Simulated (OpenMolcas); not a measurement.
# C7H14 (SMILES C=C(CC)C(C)C) at 3 levels

Aim: a comparison of 3 runs (MP2/ANO-L-MB, MP2/ANO-L-VDZ, RI-MP2/ANO-L-VDZP) of C7H14. 

Program for the calculation: OpenMolcas 26.06.

### 1 The molecule

The species is C7H14 (21 atoms), meant as a singlet with charge 0. SMILES: `C=C(CC)C(C)C`. The shape is that of a GFN2-xTB optimisation. This is one conformer, not always the lowest.

Some bond lengths: C1–C2 1.323 Å, C2–C3 1.504 Å, C3–C4 1.530 Å, C2–C5 1.514 Å, C5–C6 1.530 Å, C5–C7 1.531 Å, C1–H8 1.077 Å, C1–H9 1.077 Å, C3–H10 1.093 Å, C3–H11 1.092 Å, C4–H12 1.088 Å, C4–H13 1.088 Å, C4–H14 1.088 Å, C5–H15 1.095 Å, C6–H16 1.088 Å, C6–H17 1.087 Å. Some angles: C1–C2–C3 121.4°, C1–C2–C5 122.5°, C3–C2–C5 116.2°, C2–C3–C4 111.2°, C2–C5–C6 111.6°, C2–C5–C7 110.3°, C6–C5–C7 110.5°, C2–C1–H8 122.5°, C2–C1–H9 121.7°, C2–C3–H10 109.4°.

### 2 The energy at MP2/ANO-L-MB (run 1)

The input, job.inp:

```
&GATEWAY
 Coord
 21
 angstrom
 C       -0.283230      -1.778110       0.485380
 C        0.194550      -0.661290      -0.039570
 C        0.920480      -0.663050      -1.356670
 C        0.039530      -0.104250      -2.475320
 C        0.041700       0.684490       0.636360
 C       -1.428070       1.025960       0.887150
 C        0.830390       0.713110       1.948020
 H       -0.816860      -1.796120       1.420160
 H       -0.160340      -2.730510      -0.002630
 H        1.825620      -0.055320      -1.274150
 H        1.217840      -1.681670      -1.612680
 H       -0.854220      -0.714170      -2.587810
 H       -0.266710       0.915760      -2.254490
 H        0.580040      -0.103560      -3.419310
 H        0.459900       1.451970      -0.023920
 H       -1.515870       2.027820       1.303020
 H       -1.872270       0.324000       1.587900
 H       -1.992550       0.985510      -0.041830
 H        1.876030       0.472420       1.768370
 H        0.428820      -0.013340       2.649830
 H        0.775210       1.700350       2.402180
 Basis = ANO-L-MB
 Group = NoSym

&SEWARD

&SCF
 PrOrbitals = 1 1

&MBPT2
 Frozen = 7
```

The run is started by

```bash
$ export MOLCAS_MEM=1860
$ pymolcas job.inp > job.log
```

Output:

```text
--- Start Module: gateway ---
[...]
--- Stop Module: gateway /rc=_RC_ALL_IS_WELL_ ---
[...]
      Basis functions           49
[...]
--- Start Module: scf ---
[...]
       Convergence after  10 Iterations
[...]
::    Total SCF energy                               -272.6616519895
[...]
      Total spin, S                                     0.0000000000
[...]
      Total electronic charge=   56.000000
      Total            charge=   -0.000000
[...]
      Dipole Moment (debye):
      Origin of the operator (angstrom)=    0.0353   -0.0877    0.0096
                   X=  1.7921E-01               Y=  5.0992E-01               Z= -2.5968E-01           Total=  5.9964E-01
      Quadrupole Moment (debye*angstrom):
[...]
--- Stop Module: scf /rc=_RC_ALL_IS_WELL_ ---
--- Start Module: mbpt2 ---
[...]
WARNING!
Default frozen orbitals as non valence orbitals is overwritten by user input.
Default values:   7
[...]
       Reference weight ( Cref**2 )         =        0.87396
::    Total MBPT2 energy                             -272.9976727668
[...]
      Total MBPT2 calculations                           0.07      0.10
--- Stop Module: mbpt2 /rc=_RC_ALL_IS_WELL_ ---
[...]
```

It took 11 s on 1 thread of Arm Neoverse V1, shared host; peak memory 0.38 GiB.

### 3 The energy at MP2/ANO-L-VDZ (run 2)

The input, job.inp:

```
&GATEWAY
Coord
21
angstrom
C       -0.283230      -1.778110       0.485380
C        0.194550      -0.661290      -0.039570
C        0.920480      -0.663050      -1.356670
C        0.039530      -0.104250      -2.475320
C        0.041700       0.684490       0.636360
C       -1.428070       1.025960       0.887150
C        0.830390       0.713110       1.948020
H       -0.816860      -1.796120       1.420160
H       -0.160340      -2.730510      -0.002630
H        1.825620      -0.055320      -1.274150
H        1.217840      -1.681670      -1.612680
H       -0.854220      -0.714170      -2.587810
H       -0.266710       0.915760      -2.254490
H        0.580040      -0.103560      -3.419310
H        0.459900       1.451970      -0.023920
H       -1.515870       2.027820       1.303020
H       -1.872270       0.324000       1.587900
H       -1.992550       0.985510      -0.041830
H        1.876030       0.472420       1.768370
H        0.428820      -0.013340       2.649830
H        0.775210       1.700350       2.402180
Basis = ANO-L-VDZ
Group = NoSym
&SEWARD
&SCF
PrOrbitals = 1 1
&MBPT2
Frozen = 7
```

The run is started by

```bash
$ export MOLCAS_MEM=1860
$ pymolcas job.inp > job.log
```

Output:

```text
--- Start Module: gateway ---
[...]
--- Stop Module: gateway /rc=_RC_ALL_IS_WELL_ ---
[...]
      Basis functions           91
[...]
--- Start Module: scf ---
[...]
       Convergence after  11 Iterations
[...]
::    Total SCF energy                               -273.1329222848
[...]
      Total spin, S                                     0.0000000000
[...]
      Total electronic charge=   56.000000
      Total            charge=   -0.000000
[...]
      Dipole Moment (debye):
      Origin of the operator (angstrom)=    0.0353   -0.0877    0.0096
                   X=  1.8520E-01               Y=  5.1828E-01               Z= -2.7516E-01           Total=  6.1532E-01
      Quadrupole Moment (debye*angstrom):
[...]
--- Stop Module: scf /rc=_RC_ALL_IS_WELL_ ---
[...]
--- Start Module: mbpt2 ---
[...]
WARNING!
Default frozen orbitals as non valence orbitals is overwritten by user input.
Default values:   7
[...]
       Reference weight ( Cref**2 )         =        0.80218
::    Total MBPT2 energy                             -273.7382704457
[...]
      Total MBPT2 calculations                           0.46      0.47
--- Stop Module: mbpt2 /rc=_RC_ALL_IS_WELL_ ---
[...]
```

Wall time 17 s (1 thread of Arm Neoverse V1, shared host); peak memory 0.5 GiB.

### 4 A single-point energy at RI-MP2/ANO-L-VDZP (RICD fitting) (run 3)

The input, job.inp:

```
* C7H14 RI-MP2

&GATEWAY
 Coord
 21
 angstrom
 C       -0.283230      -1.778110       0.485380
 C        0.194550      -0.661290      -0.039570
 C        0.920480      -0.663050      -1.356670
 C        0.039530      -0.104250      -2.475320
 C        0.041700       0.684490       0.636360
 C       -1.428070       1.025960       0.887150
 C        0.830390       0.713110       1.948020
 H       -0.816860      -1.796120       1.420160
 H       -0.160340      -2.730510      -0.002630
 H        1.825620      -0.055320      -1.274150
 H        1.217840      -1.681670      -1.612680
 H       -0.854220      -0.714170      -2.587810
 H       -0.266710       0.915760      -2.254490
 H        0.580040      -0.103560      -3.419310
 H        0.459900       1.451970      -0.023920
 H       -1.515870       2.027820       1.303020
 H       -1.872270       0.324000       1.587900
 H       -1.992550       0.985510      -0.041830
 H        1.876030       0.472420       1.768370
 H        0.428820      -0.013340       2.649830
 H        0.775210       1.700350       2.402180
 Basis=ANO-L-VDZP
 Group=NoSym
 RICD

&SEWARD

&SCF
 PrOrbitals=1 1

&MBPT2
 Frozen=7
```

The run is started by

```bash
$ export MOLCAS_MEM=1860
$ pymolcas job.inp > job.log
```

Output:

```text
--- Start Module: gateway ---
[...]
--- Stop Module: gateway /rc=_RC_ALL_IS_WELL_ ---
[...]
      Basis functions          168
[...]
--- Start Module: scf ---
[...]
       Convergence after  12 Iterations
[...]
::    Total SCF energy                               -273.2864096692
[...]
      Total spin, S                                     0.0000000000
[...]
      Total electronic charge=   56.000000
      Total            charge=   -0.000000
[...]
      Dipole Moment (debye):
      Origin of the operator (angstrom)=    0.0353   -0.0877    0.0096
                   X=  1.7611E-01               Y=  4.8235E-01               Z= -2.5149E-01           Total=  5.7178E-01
      Quadrupole Moment (debye*angstrom):
[...]
--- Stop Module: scf /rc=_RC_ALL_IS_WELL_ ---
[...]
--- Start Module: mbpt2 ---
[...]
WARNING!
Default frozen orbitals as non valence orbitals is overwritten by user input.
Default values:   7
[...]
       Reference weight ( Cref**2 )         =        0.73897
::    Total MBPT2 energy                             -274.2798122471
[...]
--- Stop Module: mbpt2 /rc=_RC_ALL_IS_WELL_ ---
[...]
```

Wall time 23 s (1 thread of Arm Neoverse V1, shared host); peak memory 0.12 GiB.

### 5 All runs side by side

```
run                             level  integral approximation  energy (Eh)  dipole moment (D) of the reference  HOMO energy (eV)  LUMO energy (eV)  wall time
  1                      MP2/ANO-L-MB                    none  -272.997673                                0.60            -12.10              3.35       11 s
  2                     MP2/ANO-L-VDZ                    none  -273.738270                                0.62             -9.50              2.68       17 s
  3  RI-MP2/ANO-L-VDZP (RICD fitting)                    RICD  -274.279812                                0.57             -9.36              2.70       23 s
```

### 6 Outcome

| quantity | value |
| --- | --- |
| run 3: total energy | -274.27981 Eh |
| run 3: dipole moment (mean-field density) | 0.57 D |
| run 3: HOMO energy (Hartree–Fock orbitals) | -9.36 eV |
| run 3: LUMO energy (Hartree–Fock orbitals) | 2.70 eV |
| run 3: HOMO–LUMO gap (Hartree–Fock orbitals) | 12.05 eV |
| run 3: correlation energy (7 core orbitals frozen) | -993.4 mEh |

In words: In run 1 the basis is minimal, so the values are rough. All runs together took 52 s, the longest 23 s.
